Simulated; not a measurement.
# Si (ordered beta-tin type): the structure under pressure

The task, for Si (ordered beta-tin type): follow the structure under pressure.

Method: DFT PBEsol, scalar-relativistic, plane waves, PAW.

## 1. Starting point

The structure is tetragonal, space group I4_1/amd (No. 141). The conventional cell has a = 4.680 Å, b = 4.680 Å, c = 2.585 Å, α = 90.00°, β = 90.00°, γ = 90.00°. Around Si (site symmetry -4m2) lie 6 Si at 2.43 to 2.58 Å.

As a file:

```cif
data_structure
_symmetry_space_group_name_H-M 'I4_1/amd:1'
_symmetry_Int_Tables_number 141
_cell_length_a 4.6800
_cell_length_b 4.6800
_cell_length_c 2.5850
_cell_angle_alpha 90.000
_cell_angle_beta 90.000
_cell_angle_gamma 90.000
_cell_volume 56.62
loop_
_atom_site_label
_atom_site_type_symbol
_atom_site_symmetry_multiplicity
_atom_site_Wyckoff_symbol
_atom_site_fract_x
_atom_site_fract_y
_atom_site_fract_z
_atom_site_occupancy
Si1 Si 4 a 0.00000 0.00000 0.00000 1
```

## 2. Cell and atoms relaxed at 8 GPa

The input, input.yaml:

```yaml
crystal:
  lattice:
    - [-2.34, 2.34, 1.2925]
    - [2.34, -2.34, 1.2925]
    - [2.34, 2.34, -1.2925]
  atoms:
    - { symbol: Si, position: [0.0, 0.0, 0.0] }
    - { symbol: Si, position: [0.75, 0.25, 0.5] }
scf:
  occupations: { method: gaussian, width: 0.05 }
output:
  forces: true
  stress: true
  eigenvalues: true
  write_density: true
  write_potential: true
  elf: true
  volumetric_format: npy
hamiltonian:
  xc: pbesol
basis:
  ecutwfc: 450
kpoints:
  mp_grid: { grid: [20, 20, 20] }
relax:
  f_tol: 0.003
  max_steps: 60
  cell: { stress_tol: 0.03, p_target: 8 }
```

Command:

```
$ dft run input.yaml --threads 1 --pin off --max-ram 2867MiB --backend cpu --events-out ev --progress --plain --runs-dir out
```

Log:

```text
Engine: dft, x86_64-unknown-linux-gnu
Pseudopotentials: kind: paw
Pseudopotential: Si, paw, valence charge 4, recommended cutoff 420 eV (normal), Si.paw
Functional definition: PBEsol
  exchange = pbesol_x
  correlation = pbesol_c
Crystal: 2 atoms, lattice volume = 28.309 Å³
Basis set: ecut = 450 eV, 617 PW (Γ), exchange–correlation on 50×50×50 points (8 copies of the dense FFT grid, shifted against one another)
Bands: 8, of which v1, the nominal top of the filled ones, is band 4 counted from 1 (3 counted from 0)
Symmetry: 16 space group operations
Space group: I41/amd (ITA 141), of the structure as read, at distance tolerance 3.0e-5 Å
k-points: 641 of 8000
Non-local potential: Si, projectors of the file, l = 0: 2, l = 1: 2, l = 2: 2
PAW form: soft (Blöchl's): semilocal exchange-correlation on the pseudo side does not see the compensation charge
PAW frozen core: Si, regenerated for the run's functional, and the local potential with it (the file was generated under x = pbe(κ = 0.804, μ = 0.2195149727645171), c = pbe(β = 0.06672455060314922))
PAW one-centre angular grid: Si, 110 points (default); XC on 64 Gauss nodes
Initial density: superposition of atomic densities (neutral atoms: chi_scale 0, normalization atom), corrected by the library's trained network
Initial wavefunctions: pseudopotential atomic-orbital guess
Functional: x = pbesol(κ = 0.804, μ = 0.12345679012345678), c = pbesol(β = 0.046)
SCF iter   1: F=—  HF=-1242.574399 eV  |F-HF|=—  |Δ(HF+E_count)|=         —  Δρ=1.94e-3  dr2=3.83e-4  ethr=1.77e-3  ⟨swp⟩=5.1  Hψ=41996  notcnv=0
preconditioner: auto → none  [metal: Δε(μ)=0.001 eV  Ē_g=10.583 eV  σ=0.050 eV  W_gap=0.02  n_scr=4 (ndim 8)  ℏωp=19.7 eV  f_vac=0.000  D(μ)=0.70/eV (n_scr^D=4)  sad-step TF]
SCF iter   2: F=—  HF=-1242.574500 eV  |F-HF|=—  |Δ(HF+E_count)|=   1.01e-4  Δρ=1.12e-3  dr2=1.31e-4  ethr=4.79e-6  ⟨swp⟩=1.9  Hψ=10993  notcnv=0
SCF iter   3: F=—  HF=-1242.574543 eV  |F-HF|=—  |Δ(HF+E_count)|=   4.28e-5  Δρ=6.31e-5  dr2=7.88e-7  ethr=1.64e-6  ⟨swp⟩=1.0  Hψ=4989  notcnv=0
SCF iter   4: F=—  HF=-1242.574544 eV  |F-HF|=—  |Δ(HF+E_count)|=   9.50e-7  Δρ=1.22e-5  dr2=2.08e-8  ethr=9.85e-9  ⟨swp⟩=2.1  Hψ=7465  notcnv=0
iter 5 did not close the SCF: its close was put off for the readings that it lacked (scf_convergence_deferred on its scf_iter line)
SCF iter   5: F=-1242.574544 eV  HF=-1242.574544 eV  |F-HF|=2.66e-11  |Δ(HF+E_count)|=  8.13e-10  Δρ=8.70e-7  dr2=1.33e-10  ethr=2.60e-10  ⟨swp⟩=2.1  Hψ=7530  notcnv=0
SCF iter   6: F=-1242.574544 eV  HF=-1242.574544 eV  |F-HF|=3.41e-12  |Δ(HF+E_count)|=  4.32e-12  Δρ=1.71e-7  dr2=6.67e-12  ethr=1.67e-12  ⟨swp⟩=3.6  Hψ=22460  notcnv=0
SCF 1 converged in 6 iterations: F = -1242.574544 eV  dr2 = 6.67e-12
relax step   1: F+E_penalty+E_count = -1242.57454425 eV  Δ(F+E_penalty+E_count) = +0.000e0 eV  max|allowed force component| = 2.082e-17 eV/Å  Δτ_max = 0.0000 Å  P = +7.895 GPa  Ω = 28.309 Å³  (6 SCF iters, accepted)
Crystal: 2 atoms, lattice volume = 28.269 Å³
Initial density: handed on by an earlier stage of this run
Initial wavefunctions: those handed on with the density
iter 1 solved again at ethr=1.01e-6 eV; its pass at ethr=3.10e-3 eV (dr2=8.09e-5 eV) is discarded
SCF iter   1: F=—  HF=-1242.573476 eV  |F-HF|=—  |Δ(HF+E_count)|=         —  Δρ=5.52e-4  dr2=9.10e-5  ethr=1.01e-6  ⟨swp⟩=2.4  Hψ=43562  notcnv=0
preconditioner: auto → none  [metal: Δε(μ)=0.011 eV  Ē_g=10.595 eV  σ=0.050 eV  W_gap=0.12  n_scr=4 (ndim 8)  ℏωp=19.8 eV  f_vac=0.000  D(μ)=0.60/eV (n_scr^D=4)]
SCF iter   2: F=—  HF=-1242.573444 eV  |F-HF|=—  |Δ(HF+E_count)|=   3.20e-5  Δρ=1.88e-4  dr2=1.01e-5  ethr=1.01e-6  ⟨swp⟩=1.0  Hψ=5199  notcnv=0
SCF iter   3: F=-1242.573440 eV  HF=-1242.573440 eV  |F-HF|=2.56e-9  |Δ(HF+E_count)|=   4.01e-6  Δρ=1.04e-5  dr2=1.03e-8  ethr=2.50e-9  ⟨swp⟩=6.3  Hψ=29620  notcnv=0
the search or the solves at the SCF's close seem to have found levels that the self-consistency loop had missed (the run counts 1). By its estimate they hold under 1e-12 electrons; where the run keeps them, the occupations were computed again with them
SCF 2 converged in 3 iterations: F = -1242.573440 eV  dr2 = 1.03e-8
relax step   2: F+E_penalty+E_count = -1242.57343999 eV  Δ(F+E_penalty+E_count) = +1.104e-3 eV  max|allowed force component| = 1.388e-17 eV/Å  Δτ_max = 0.0000 Å  P = +8.024 GPa  Ω = 28.269 Å³  energy of the carried Pulay correction = +1.704e-6 eV  (3 SCF iters, dr2 threshold 2.00e-7 eV, accepted)
Crystal: 2 atoms, lattice volume = 28.274 Å³
iter 1 solved again at ethr=5.34e-7 eV; its pass at ethr=3.10e-3 eV (dr2=4.27e-5 eV) is discarded
SCF iter   1: F=—  HF=-1242.573868 eV  |F-HF|=—  |Δ(HF+E_count)|=         —  Δρ=4.08e-4  dr2=4.85e-5  ethr=5.34e-7  ⟨swp⟩=2.5  Hψ=43546  notcnv=0
preconditioner: auto → none  [metal: Δε(μ)=0.010 eV  Ē_g=10.595 eV  σ=0.050 eV  W_gap=0.11  n_scr=4 (ndim 8)  ℏωp=19.8 eV  f_vac=0.000  D(μ)=0.62/eV (n_scr^D=4)]
SCF iter   2: F=—  HF=-1242.573852 eV  |F-HF|=—  |Δ(HF+E_count)|=   1.68e-5  Δρ=1.42e-4  dr2=5.50e-6  ethr=5.34e-7  ⟨swp⟩=1.0  Hψ=5206  notcnv=0
SCF iter   3: F=-1242.573849 eV  HF=-1242.573849 eV  |F-HF|=1.29e-9  |Δ(HF+E_count)|=   2.14e-6  Δρ=9.29e-6  dr2=8.92e-9  ethr=2.50e-9  ⟨swp⟩=6.1  Hψ=27718  notcnv=0
SCF 3 converged in 3 iterations: F = -1242.573849 eV  dr2 = 8.92e-9
relax step   3: F+E_penalty+E_count = -1242.57384939 eV  Δ(F+E_penalty+E_count) = -4.094e-4 eV  max|allowed force component| = 1.388e-17 eV/Å  Δτ_max = 0.0000 Å  P = +7.947 GPa  Ω = 28.274 Å³  energy of the carried Pulay correction = +1.792e-6 eV  (3 SCF iters, dr2 threshold 2.00e-7 eV, accepted)
Crystal: 2 atoms, lattice volume = 28.258 Å³
iter 1 solved again at ethr=8.43e-10 eV; its pass at ethr=3.10e-3 eV (dr2=6.75e-8 eV) is discarded
SCF iter   1: F=—  HF=-1242.573053 eV  |F-HF|=—  |Δ(HF+E_count)|=         —  Δρ=1.96e-5  dr2=6.75e-8  ethr=8.43e-10  ⟨swp⟩=2.3  Hψ=43906  notcnv=0
preconditioner: auto → none  [metal: Δε(μ)=0.011 eV  Ē_g=10.599 eV  σ=0.050 eV  W_gap=0.12  n_scr=4 (ndim 8)  ℏωp=19.8 eV  f_vac=0.000  D(μ)=0.62/eV (n_scr^D=4)]
SCF iter   2: F=—  HF=-1242.573053 eV  |F-HF|=—  |Δ(HF+E_count)|=   1.32e-7  Δρ=9.43e-6  dr2=1.47e-8  ethr=8.43e-10  ⟨swp⟩=1.0  Hψ=5128  notcnv=0
SCF iter   3: F=-1242.573053 eV  HF=-1242.573053 eV  |F-HF|=9.09e-12  |Δ(HF+E_count)|=   7.31e-9  Δρ=3.71e-7  dr2=1.37e-11  ethr=8.99e-11  ⟨swp⟩=6.1  Hψ=20647  notcnv=0
SCF 4 converged in 3 iterations: F = -1242.573053 eV  dr2 = 1.37e-11
relax step   4: F+E_penalty+E_count = -1242.57305289 eV  Δ(F+E_penalty+E_count) = +7.965e-4 eV  max|allowed force component| = 6.939e-18 eV/Å  Δτ_max = 0.0000 Å  P = +8.031 GPa  Ω = 28.258 Å³  energy of the carried Pulay correction = +2.356e-6 eV  (3 SCF iters, dr2 threshold 7.20e-9 eV, accepted)
Crystal: 2 atoms, lattice volume = 28.264 Å³
iter 1 solved again at ethr=1.26e-10 eV; its pass at ethr=3.10e-3 eV (dr2=1.01e-8 eV) is discarded
SCF iter   1: F=—  HF=-1242.573349 eV  |F-HF|=—  |Δ(HF+E_count)|=         —  Δρ=7.20e-6  dr2=1.02e-8  ethr=1.26e-10  ⟨swp⟩=2.3  Hψ=43887  notcnv=0
preconditioner: auto → none  [metal: Δε(μ)=0.010 eV  Ē_g=10.598 eV  σ=0.050 eV  W_gap=0.12  n_scr=4 (ndim 8)  ℏωp=19.8 eV  f_vac=0.000  D(μ)=0.62/eV (n_scr^D=4)]
SCF iter   2: F=-1242.573349 eV  HF=-1242.573349 eV  |F-HF|=1.50e-9  |Δ(HF+E_count)|=   1.55e-7  Δρ=3.39e-6  dr2=2.17e-9  ethr=3.36e-11  ⟨swp⟩=5.0  Hψ=22823  notcnv=0
SCF 5 converged in 2 iterations: F = -1242.573349 eV  dr2 = 2.17e-9
relax step   5: F+E_penalty+E_count = -1242.57334930 eV  Δ(F+E_penalty+E_count) = -2.964e-4 eV  max|allowed force component| = 3.469e-17 eV/Å  Δτ_max = 0.0000 Å  P = +8.000 GPa  Ω = 28.264 Å³  energy of the carried Pulay correction = +2.146e-6 eV  (2 SCF iters, dr2 threshold 2.69e-9 eV, accepted)
Initial wavefunctions: pseudopotential atomic-orbital guess (no wavefunctions were taken with the density)
iter 1 solved again at ethr=6.21e-9 eV; its pass at ethr=3.10e-3 eV (dr2=4.96e-7 eV) is discarded
SCF iter   1: F=—  HF=-1242.573348 eV  |F-HF|=—  |Δ(HF+E_count)|=         —  Δρ=4.39e-6  dr2=2.28e-9  ethr=6.21e-9  ⟨swp⟩=3.1  Hψ=58163  notcnv=0
SCF iter   2: F=—  HF=-1242.573348 eV  |F-HF|=—  |Δ(HF+E_count)|=   1.59e-7  Δρ=2.13e-6  dr2=4.98e-10  ethr=2.85e-11  ⟨swp⟩=1.8  Hψ=6114  notcnv=0
SCF iter   3: F=-1242.573348 eV  HF=-1242.573348 eV  |F-HF|=4.55e-13  |Δ(HF+E_count)|=  1.80e-10  Δρ=7.53e-8  dr2=4.43e-13  ethr=1.00e-12  ⟨swp⟩=4.1  Hψ=22282  notcnv=0
SCF 6 converged in 3 iterations: F = -1242.573348 eV  dr2 = 4.43e-13
relax step   6: F+E_penalty+E_count = -1242.57334798 eV  Δ(F+E_penalty+E_count) = +1.320e-6 eV  max|allowed force component| = 1.214e-17 eV/Å  Δτ_max = 0.0000 Å  P = +8.000 GPa  Ω = 28.264 Å³  stress off target by 1.33e-3 GPa  SCF on the basis re-selected at this cell (its energy is not comparable with the rows above)  (3 SCF iters)
basis re-selected at this cell: Δ(F+E_penalty+E_count) = +1.320e-6 eV, ΔP = -0.000 GPa vs the last step (what re-selecting the basis moved, of the pressure what is left beyond the Pulay correction that the steps carried, after the strain that the cell walked since its last selection, with what the two solves' SCF thresholds leave and, on support functions, any second-order correction that the steps lacked; it is no measure of the basis error at this ecutwfc). This SCF's stress stands 1.33e-3 GPa from its target on what of the cell is left free (relax.cell.stress_tol is 3.00e-2 GPa) and its largest allowed force component is 1.21e-17 eV/Å (relax.f_tol is 3.00e-3 eV/Å): within both
SCF converged after 3 iterations
Free energy (F): -1242.573348 eV
Harris-Foulkes:  -1242.573348 eV  (|F-HF|=4.55e-13)
Internal energy: -1242.572572 eV  (E = F + TS)
E sigma→0 (E₀):  -1242.572960 eV
Entropy (-TS):   -0.000776 eV (-0.388 meV/atom)
Fermi energy:    10.637827 eV
--- Per-component energies (eV) ---
  E_band       = 39.566749
  E_kinetic    = 85.022306
  E_local      = 0.443036  (includes V_loc(G=0)·N_el)
  E_nonlocal   = 51.848609
  E_hartree    = 2.007039
  E_xc         = -112.153117
  E_vxc        = -97.260587  (∫ρ·V_xc dr)
  E_paw        = -997.426367  (= ΣΔE_a)
  E_vpaw       = -4.500704  (= ΣTr[D̂ρ^β])
  E_aug_tail   = 0.000011  (compensation charges beyond the density's cutoff)
  E_ewald      = -272.377210
  E_core_change = 0.063121  (= ΣΔE_core)
  E_smearing   = -0.000776  (= −TS)
  E_closure    = -0.000000  (closes the sum)
  Σ components = -1242.573348   (vs F -1242.573348, Δ=0.00e0)
--- Forces (eV/Å), atoms counted from 1 ---
  atom   1  Si     0.00000000     0.00000000     0.00000000
  atom   2  Si    -0.00000000     0.00000000     0.00000000
  max |Σ_I F_I| component: 1.73e-17 eV/Å
--- Stress (GPa, compression-positive) ---
        8.000195       0.000000       0.000000
        0.000000       8.000195       0.000000
        0.000000       0.000000       7.998671
  P = ⅓ Tr σ = 7.9997 GPa (79.997 kbar)
--- Band table (eV; the first three rows and the last of 641) ---
  k-point 0: bands = ["-3.7719", "7.9467", "7.9467", "8.7512", "11.8132", "18.4963", "20.0758", "20.0758"]
  k-point 1: bands = ["-3.7392", "7.3009", "7.9762", "9.2426", "12.0499", "18.0128", "19.7468", "20.5015"]
  k-point 2: bands = ["-3.6411", "6.3243", "8.0647", "9.7785", "12.7368", "17.1481", "19.0909", "20.6677"]
  k-point 640: bands = ["2.0591", "2.0591", "3.3476", "3.3476", "16.8913", "16.8913", "24.4804", "24.4804"]
--- Relaxed structure (5 steps of the walk, 5 accepted, 1 SCFs on fresh bases) ---
  F+E_penalty+E_count = -1242.57334798 eV   max|allowed force component| = 1.214e-17 eV/Å   (the final SCF, on the basis selected at the relaxed cell)
  cell:  # Å, volume = 28.2638 Å³
    - [-2.3459737718992018, 2.3459737718992018, 1.283880197784063]
    - [2.3459737718992018, -2.3459737718992018, 1.283880197784063]
    - [2.3459737718992018, 2.3459737718992018, -1.283880197784063]
  atoms:
    - { symbol: Si, position: [-2.5077212817542135e-35, -4.4446502972586886e-69, -2.5077212817542135e-35] }
    - { symbol: Si, position: [0.75, 0.25, 0.5] }
```

Wall time 48 s (1 thread of Intel Xeon at 2.30GHz, shared host); peak memory 0.56 GiB.

Relaxation path:

```csv
step,E - E(step 1) (eV/cell),largest force component (eV/Å),pressure (GPa),volume (Å³)
1,0.0000,0.0000,7.89,28.31
2,0.0011,0.0000,8.02,28.27
3,0.0007,0.0000,7.95,28.27
4,0.0015,0.0000,8.03,28.26
5,0.0012,0.0000,8.00,28.26
6,0.0012,0.0000,8.00,28.26
```

Step 1 is the start. Step 6 repeats the geometry before it on a plane-wave basis chosen anew for that cell, so its energy need not be comparable with the rows above.

Lengths and angles in the start's conventional setting:

«Before» is this run's own start.

|  | before | after | change |
| --- | --- | --- | --- |
| a (Å) | 4.680 | 4.692 | +0.3 % |
| b (Å) | 4.680 | 4.692 | +0.3 % |
| c (Å) | 2.585 | 2.568 | -0.7 % |
| volume (Å³/atom) | 14.15 | 14.13 | -0.2 % |
| shortest distance (Å) | 2.428 | 2.432 | +0.2 % |
| space group (0.01 Å) | I4_1/amd | I4_1/amd | same |

The run keeps the 16 symmetry operations of the start, so it could not have lowered the symmetry.

Axes a, b and c in the maps are those of this run's conventional cell (a, b, c = 4.692, 4.692, 2.568 Å).

Density in a lattice plane of the grid's cell (edges 4.69 and 2.57 Å, at 0.000 of the third edge), which holds Si.

Ten even steps from '0' (0.04 e/Å³) to '9' (0.49 e/Å³):
```
125899999864346899999852
567898999741014799989876
788777788731013788777788
776655567754345776555667
765543445677777654434556
776543334567876543334567
777654334567776543345677
556765444567776544456665
124777666678887666678742
003799888887778888899730
```
Columns run along the first of these edges and rows up along the second, over one cell in 24 and 10 even steps from the bottom left corner. Atoms in the plane (fractional): Si at (0.00, 0.00), Si at (0.50, 0.75).

ELF in the same plane.

Ten even steps from '0' (0.28) to '9' (0.87):
```
102699999730003799999620
124799998511311589999742
666777887301310378877766
776544555300001355544567
775421124444444442112457
776420002467776420002467
665431002457775420013456
112344333467776433344321
100367666677777666676300
520489998764446789998402
```
Columns run along the first of these edges and rows up along the second, over one cell in 24 and 10 even steps from the bottom left corner. Atoms in the plane (fractional): Si at (0.00, 0.00), Si at (0.50, 0.75).

Both are smooth fields of the valence electrons: close to the nuclei they are not physical.

Maxima of ELF outside the ion cores: 0.87 on the Si–Si line, 1.0 Å from Si.

(Continued in part 2 of 3.)
